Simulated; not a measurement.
# AlPt: from a guess to a relaxed structure, part 2 of 2

Aim: relax a trial structure of AlPt and see where it ends.

DFT PBE, scalar-relativistic, plane waves, PAW.

## Step 4: Relaxation on the finer mesh

The end of the coarse run is made exact in the group found at a tolerance of 0.06 Å and reduced to its primitive cell.

input.yaml

```yaml
crystal:
  lattice:
    - [0.0, 2.7962643161, 2.7962643161]
    - [2.7962643161, 0.0, 2.7962643161]
    - [2.7962643161, 2.7962643161, 0.0]
  atoms:
    - { symbol: Al, position: [0.0, 0.0, 0.0] }
    - { symbol: Pt, position: [0.25, 0.25, 0.25] }
basis:
  ecutwfc: 420
kpoints:
  mp_grid: { grid: [18, 18, 18] }
hamiltonian:
  xc: pbe
scf:
  occupations: { method: gaussian, width: 0.1 }
output:
  forces: true
  stress: true
  eigenvalues: true
relax:
  adjacent_minimum: "off"
  f_tol: 0.01
  max_steps: 80
  cell: { stress_tol: 0.05 }
```

Started as:

```bash
$ dft run input.yaml --threads 1 --pin off --max-ram 2560MiB --backend cpu --events-out ev --progress --plain --runs-dir out
```

What it wrote:

```text
Warning: RAYON_NUM_THREADS=1 ignored (pool sized by the plan → 1); use --threads N
Engine: dft, x86_64-unknown-linux-gnu
Pseudopotentials: kind: paw
Pseudopotential: Al, paw, valence charge 3, recommended cutoff 420 eV (normal), Al.paw
Pseudopotential: Pt, paw, valence charge 18, recommended cutoff 420 eV (normal), Pt.paw
Functional definition: PBE
  parameter kappa = 0.804
  parameter beta = 0.06672455060314922
  exchange = pbe_x(kappa = kappa, mu = beta*pi^2/3)
  correlation = pbe_c(beta = beta)
Crystal: 2 atoms, lattice volume = 43.729 Å³
Basis set: ecut = 420 eV, 869 PW (Γ), exchange–correlation on 54×54×54 points (8 copies of the dense FFT grid, shifted against one another)
Bands: 15, of which v1, the nominal top of the filled ones, is band 11 counted from 1 (10 counted from 0)
Symmetry: 24 space group operations
Space group: F-43m (ITA 216), of the structure as read, at distance tolerance 3.5e-5 Å
k-points: 195 of 5832 (time reversal used)
Non-local potential: Al, projectors of the file, l = 0: 2, l = 1: 2, l = 2: 1
Non-local potential: Pt, projectors of the file, l = 0: 3, l = 1: 2, l = 2: 2, l = 3: 1
PAW form: soft (Blöchl's): semilocal exchange-correlation on the pseudo side does not see the compensation charge
PAW one-centre angular grid: Al, 110 points (default); XC on 64 Gauss nodes
PAW one-centre angular grid: Pt, 590 points (default); XC on 64 Gauss nodes
Initial density: superposition of atomic densities (neutral atoms: chi_scale 0, normalization atom), corrected by the library's trained network
Initial wavefunctions: pseudopotential atomic-orbital guess
Functional: x = pbe(κ = 0.804, μ = 0.2195149727645171), c = pbe(β = 0.06672455060314922)
SCF iter   1: F=—  HF=-13061.200327 eV  |F-HF|=—  |Δ(HF+E_count)|=         —  Δρ=2.75e-3  dr2=2.24e-3  ethr=1.77e-3  ⟨swp⟩=5.4  Hψ=15735  notcnv=0
preconditioner: auto → Kerker (q_TF=auto, 2.414 Å⁻¹)  [metal: Δε(μ)=0.026 eV  Ē_g=8.720 eV  σ=0.100 eV  W_gap=0.15  n_scr=14 (ndim 8)  ℏωp=20.2 eV  f_vac=0.000  D(μ)=0.74/eV (n_scr^D=0)]
SCF iter   2: F=—  HF=-13061.200587 eV  |F-HF|=—  |Δ(HF+E_count)|=   2.61e-4  Δρ=1.32e-3  dr2=5.53e-4  ethr=1.07e-5  ⟨swp⟩=2.0  Hψ=5301  notcnv=0
SCF iter   3: F=—  HF=-13061.200638 eV  |F-HF|=—  |Δ(HF+E_count)|=   5.09e-5  Δρ=6.36e-4  dr2=1.78e-4  ethr=2.63e-6  ⟨swp⟩=1.0  Hψ=2847  notcnv=0
SCF iter   4: F=—  HF=-13061.200638 eV  |F-HF|=—  |Δ(HF+E_count)|=   5.10e-7  Δρ=1.31e-4  dr2=8.51e-6  ethr=8.48e-7  ⟨swp⟩=2.3  Hψ=3923  notcnv=0
SCF iter   5: F=—  HF=-13061.200618 eV  |F-HF|=—  |Δ(HF+E_count)|=   2.02e-5  Δρ=2.93e-5  dr2=5.81e-7  ethr=4.05e-8  ⟨swp⟩=2.3  Hψ=3917  notcnv=0
SCF iter   6: F=-13061.200618 eV  HF=-13061.200618 eV  |F-HF|=3.23e-9  |Δ(HF+E_count)|=   3.40e-7  Δρ=9.76e-6  dr2=4.24e-8  ethr=4.76e-10  ⟨swp⟩=5.8  Hψ=12782  notcnv=0
SCF 1 converged in 6 iterations: F = -13061.200618 eV  dr2 = 4.24e-8
relax step   1: F+E_penalty+E_count = -13061.20061789 eV  Δ(F+E_penalty+E_count) = +0.000e0 eV  max|allowed force component| = 2.313e-18 eV/Å  Δτ_max = 0.0000 Å  P = +0.239 GPa  Ω = 43.729 Å³  (6 SCF iters, dr2 threshold 1.00e-7 eV, accepted)
Crystal: 2 atoms, lattice volume = 43.839 Å³
Initial density: handed on by an earlier stage of this run
Initial wavefunctions: those handed on with the density
iter 1 solved again at ethr=6.16e-8 eV; its pass at ethr=3.10e-3 eV (dr2=1.29e-5 eV) is discarded
SCF iter   1: F=—  HF=-13061.200700 eV  |F-HF|=—  |Δ(HF+E_count)|=         —  Δρ=1.88e-4  dr2=2.01e-5  ethr=6.16e-8  ⟨swp⟩=2.0  Hψ=17583  notcnv=0
preconditioner: auto → Kerker (q_TF=auto, 2.413 Å⁻¹)  [metal: Δε(μ)=0.027 eV  Ē_g=8.697 eV  σ=0.100 eV  W_gap=0.15  n_scr=14 (ndim 8)  ℏωp=20.2 eV  f_vac=0.000  D(μ)=0.75/eV (n_scr^D=0)]
SCF iter   2: F=—  HF=-13061.200674 eV  |F-HF|=—  |Δ(HF+E_count)|=   2.63e-5  Δρ=7.98e-5  dr2=1.87e-6  ethr=6.16e-8  ⟨swp⟩=2.1  Hψ=3988  notcnv=0
SCF iter   3: F=—  HF=-13061.200673 eV  |F-HF|=—  |Δ(HF+E_count)|=   3.42e-7  Δρ=3.31e-5  dr2=4.01e-7  ethr=8.93e-9  ⟨swp⟩=1.1  Hψ=3006  notcnv=0
SCF iter   4: F=-13061.200673 eV  HF=-13061.200673 eV  |F-HF|=8.24e-9  |Δ(HF+E_count)|=   7.90e-8  Δρ=5.62e-6  dr2=2.76e-8  ethr=6.81e-10  ⟨swp⟩=4.0  Hψ=9052  notcnv=0
SCF 2 converged in 4 iterations: F = -13061.200673 eV  dr2 = 2.76e-8
relax step   2: F+E_penalty+E_count = -13061.20067316 eV  Δ(F+E_penalty+E_count) = -5.527e-5 eV  max|allowed force component| = 1.467e-17 eV/Å  Δτ_max = 0.0000 Å  P = +0.017 GPa  Ω = 43.839 Å³  energy of the carried Pulay correction = -3.273e-5 eV  (4 SCF iters, dr2 threshold 1.43e-7 eV, accepted)
Initial wavefunctions: pseudopotential atomic-orbital guess (no wavefunctions were taken with the density)
iter 1 solved again at ethr=2.75e-7 eV; its pass at ethr=3.10e-3 eV (dr2=5.78e-5 eV) is discarded
SCF iter   1: F=—  HF=-13061.200727 eV  |F-HF|=—  |Δ(HF+E_count)|=         —  Δρ=6.61e-6  dr2=2.43e-8  ethr=2.75e-7  ⟨swp⟩=2.9  Hψ=22911  notcnv=0
eigensolver tolerance schedule: the retry pair's looser diagonalisation over-reported the residual by 2378.37 of it (diagonalisation noise at 0.27 of the residual, at the tolerance the schedule requests for it); recorded, not acted on — ethr = c·dr2/N_el stays at c = 1.0e-1
preconditioner: auto → Kerker (q_TF=auto, 2.413 Å⁻¹)  [metal: Δε(μ)=0.027 eV  Ē_g=8.695 eV  σ=0.100 eV  W_gap=0.15  n_scr=14 (ndim 8)  ℏωp=20.2 eV  f_vac=0.000  D(μ)=0.75/eV (n_scr^D=0)]
SCF iter   2: F=—  HF=-13061.200706 eV  |F-HF|=—  |Δ(HF+E_count)|=   2.15e-5  Δρ=5.01e-6  dr2=1.86e-8  ethr=1.16e-10  ⟨swp⟩=2.2  Hψ=4793  notcnv=0
SCF iter   3: F=—  HF=-13061.200706 eV  |F-HF|=—  |Δ(HF+E_count)|=   1.60e-9  Δρ=2.68e-6  dr2=6.81e-9  ethr=8.84e-11  ⟨swp⟩=1.0  Hψ=2925  notcnv=0
SCF iter   4: F=—  HF=-13061.200706 eV  |F-HF|=—  |Δ(HF+E_count)|=  8.88e-10  Δρ=1.54e-6  dr2=1.06e-9  ethr=3.24e-11  ⟨swp⟩=2.1  Hψ=4009  notcnv=0
SCF iter   5: F=—  HF=-13061.200706 eV  |F-HF|=—  |Δ(HF+E_count)|=    0.00e0  Δρ=5.32e-7  dr2=1.08e-10  ethr=5.05e-12  ⟨swp⟩=1.9  Hψ=3821  notcnv=0
SCF iter   6: F=-13061.200706 eV  HF=-13061.200706 eV  |F-HF|=0.00e0  |Δ(HF+E_count)|=  2.00e-11  Δρ=3.87e-8  dr2=7.42e-13  ethr=1.00e-12  ⟨swp⟩=3.8  Hψ=12372  notcnv=0
SCF 3 converged in 6 iterations: F = -13061.200706 eV  dr2 = 7.42e-13
relax step   3: F+E_penalty+E_count = -13061.20070550 eV  Δ(F+E_penalty+E_count) = -3.234e-5 eV  max|allowed force component| = 1.156e-17 eV/Å  Δτ_max = 0.0000 Å  P = +0.017 GPa  Ω = 43.839 Å³  stress off target by 1.67e-2 GPa  SCF on the basis re-selected at this cell (its energy is not comparable with the rows above)  (6 SCF iters)
basis re-selected at this cell: Δ(F+E_penalty+E_count) = -3.234e-5 eV, ΔP = +0.000 GPa vs the last step (what re-selecting the basis moved, of the pressure what is left beyond the Pulay correction that the steps carried, after the strain that the cell walked since its last selection, with what the two solves' SCF thresholds leave and, on support functions, any second-order correction that the steps lacked; it is no measure of the basis error at this ecutwfc). This SCF's stress stands 1.67e-2 GPa from its target on what of the cell is left free (relax.cell.stress_tol is 5.00e-2 GPa) and its largest allowed force component is 1.16e-17 eV/Å (relax.f_tol is 1.00e-2 eV/Å): within both
SCF converged after 6 iterations
Free energy (F): -13061.200706 eV
Harris-Foulkes:  -13061.200706 eV  (|F-HF|=0.00e0)
Internal energy: -13061.196975 eV  (E = F + TS)
E sigma→0 (E₀):  -13061.198840 eV
Entropy (-TS):   -0.003730 eV (-1.865 meV/atom)
Fermi energy:    9.191998 eV
--- Per-component energies (eV) ---
  E_band       = -356.913246
  E_kinetic    = 662.767801
  E_local      = -2667.291739  (includes V_loc(G=0)·N_el)
  E_nonlocal   = 211.080446
  E_hartree    = 1031.463957
  E_xc         = -301.208027
  E_vxc        = -331.122050  (∫ρ·V_xc dr)
  E_paw        = -9922.707721  (= ΣΔE_a)
  E_vpaw       = -295.275836  (= ΣTr[D̂ρ^β])
  E_aug_tail   = 0.000194  (compensation charges beyond the density's cutoff)
  E_ewald      = -2075.301886
  E_smearing   = -0.003730  (= −TS)
  E_closure    = -0.000000  (closes the sum)
  Σ components = -13061.200706   (vs F -13061.200706, Δ=0.00e0)
--- Forces (eV/Å), atoms counted from 1 ---
  atom   1  Al     0.00000000    -0.00000000     0.00000000
  atom   2  Pt     0.00000000    -0.00000000     0.00000000
  max |Σ_I F_I| component: 6.48e-17 eV/Å
--- Stress (GPa, compression-positive) ---
        0.016675       0.000000       0.000000
        0.000000       0.016675       0.000000
        0.000000       0.000000       0.016675
  P = ⅓ Tr σ = 0.0167 GPa (0.167 kbar)
--- Band table (eV; the first three rows and the last of 195) ---
  k-point 0: bands = ["-88.6427", "-42.9028", "-42.9028", "-42.9028", "1.2078", "5.6357", "5.6357", "5.6357", "6.6855", "6.6855", "16.5435", "16.5435", "16.5435", "17.6897", "17.6897"]
  k-point 1: bands = ["-88.6427", "-42.9030", "-42.9028", "-42.9028", "1.2534", "5.6255", "5.6488", "5.6488", "6.6814", "6.6814", "15.8482", "16.4257", "16.4257", "17.5166", "17.7958"]
  k-point 2: bands = ["-88.6427", "-42.9034", "-42.9029", "-42.9029", "1.3886", "5.5983", "5.6851", "5.6851", "6.6724", "6.6724", "14.6320", "16.1471", "16.1471", "17.4428", "18.0302"]
  k-point 194: bands = ["-88.6426", "-42.9067", "-42.9059", "-42.9047", "4.2156", "5.5028", "6.1051", "6.1698", "6.7635", "7.4231", "9.1813", "9.7435", "11.1790", "18.4634", "18.6223"]
--- Relaxed structure (2 steps of the walk, 2 accepted, 1 SCFs on fresh bases) ---
  F+E_penalty+E_count = -13061.20070550 eV   max|allowed force component| = 1.156e-17 eV/Å   (the final SCF, on the basis selected at the relaxed cell)
  cell:  # Å, volume = 43.8391 Å³
    - [-1.1719355675659856e-33, 2.7986204824292167, 2.7986204824292167]
    - [2.7986204824292167, -1.9871950928292798e-33, 2.7986204824292167]
    - [2.7986204824292167, 2.7986204824292167, -2.445778575789883e-33]
  atoms:
    - { symbol: Al, position: [2.6115143444855656e-34, -1.980159228236308e-34, -3.9890164163021275e-34] }
    - { symbol: Pt, position: [0.25, 0.25, 0.25] }
```

It took 73 s on 1 thread of Intel Xeon at 2.50GHz (Skylake/Cascade Lake), shared host; peak memory 0.47 GiB.

Relaxation path:

```
step  energy from step 1 (eV/cell)  largest force component (eV/Å)  pressure (GPa)  volume (Å³)
   1                        0.0000                          0.0000            0.24        43.73
   2                       -0.0001                          0.0000            0.02        43.84
   3                       -0.0001                          0.0000            0.02        43.84
```

Step 1 is the start. Step 3 repeats the geometry before it on a plane-wave basis chosen anew for that cell, so its energy need not be comparable with the rows above.

Lengths and angles in the start's conventional setting:

|  | before | after | change |
| --- | --- | --- | --- |
| a (Å) | 5.593 | 5.597 | +0.1 % |
| b (Å) | 5.593 | 5.597 | +0.1 % |
| c (Å) | 5.593 | 5.597 | +0.1 % |
| volume (Å³/atom) | 21.86 | 21.92 | +0.3 % |
| shortest distance (Å) | 2.422 | 2.424 | +0.1 % |
| space group (0.01 Å) | F-43m | F-43m | same |

The run keeps the 24 symmetry operations of the start, so it could not have lowered the symmetry.

## Step 5: A further run, with the input changed

input.yaml

```yaml
crystal:
  lattice:
    - [0.0, 2.7986204824, 2.7986204824]
    - [2.7986204824, 0.0, 2.7986204824]
    - [2.7986204824, 2.7986204824, 0.0]
  atoms:
    - { symbol: Al, position: [0.0, 0.0, 0.0] }
    - { symbol: Pt, position: [0.25, 0.25, 0.25] }
basis:
  ecutwfc: 420
kpoints:
  mp_grid: { grid: [18, 18, 18] }
hamiltonian:
  xc: pbe
  hubbard: { sites: [{ species: Pt, l: f, u_eff: 4.0 }] }
scf:
  occupations: { method: gaussian, width: 0.1 }
  max_iter: 75
output:
  forces: true
  eigenvalues: true
  stress: true
```

Started as:

```bash
$ dft run input.yaml --threads 1 --pin off --max-ram 2560MiB --backend cpu --events-out ev --progress --plain --runs-dir out
```

What it wrote:

```text
Error: inconsistent input (hamiltonian.hubbard.sites[].l, hamiltonian.hubbard.sites[].shell): hamiltonian.hubbard: the Pt pseudopotential carries no l=3 pseudo-atomic shell — pick an l its table provides
```

Run time: 0.35 s. Hardware: 1 thread of Intel Xeon at 2.50GHz (Skylake/Cascade Lake), shared host; peak memory 0.087 GiB.

## Step 6: What went wrong

The run ended at the input check. Its message: «inconsistent input (hamiltonian.hubbard.sites[].l, hamiltonian.hubbard.sites[].shell): hamiltonian.hubbard: the Pt pseudopotential carries no l=3 pseudo-atomic shell — pick an l its table provides»

The suspect setting: hamiltonian.hubbard.sites is [{species: Pt, l: f, u_eff: 4.0}]. There is no such shell to put a U on.

Fix: delete hamiltonian.hubbard.sites.

## Step 7: Results

The summary covers parts 1 to 2. Changes of volume or cell count from the first structure of part 1.

| quantity | value |
| --- | --- |
| symmetry at the end (tolerance 0.05 Å) | space group F-43m (No. 216) |
| conventional cell | a = 5.597 Å, b = 5.597 Å, c = 5.597 Å, α = 90.00°, β = 90.00°, γ = 90.00° |
| volume | 21.92 Å³/atom |
| energy over the elements | -0.34 eV/atom |
| gap on the mesh | none (metal) |

In words: The space group F-43m (No. 216) is kept, and the volume per atom grows by 41.2 % from the first guess. It lies below the elements, which doesn't yet make it stable: competing phases were not computed in this session. No finished test with a distortion of lower symmetry is shown, so the end may be a saddle point. Spin-orbit coupling is left out for Pt.
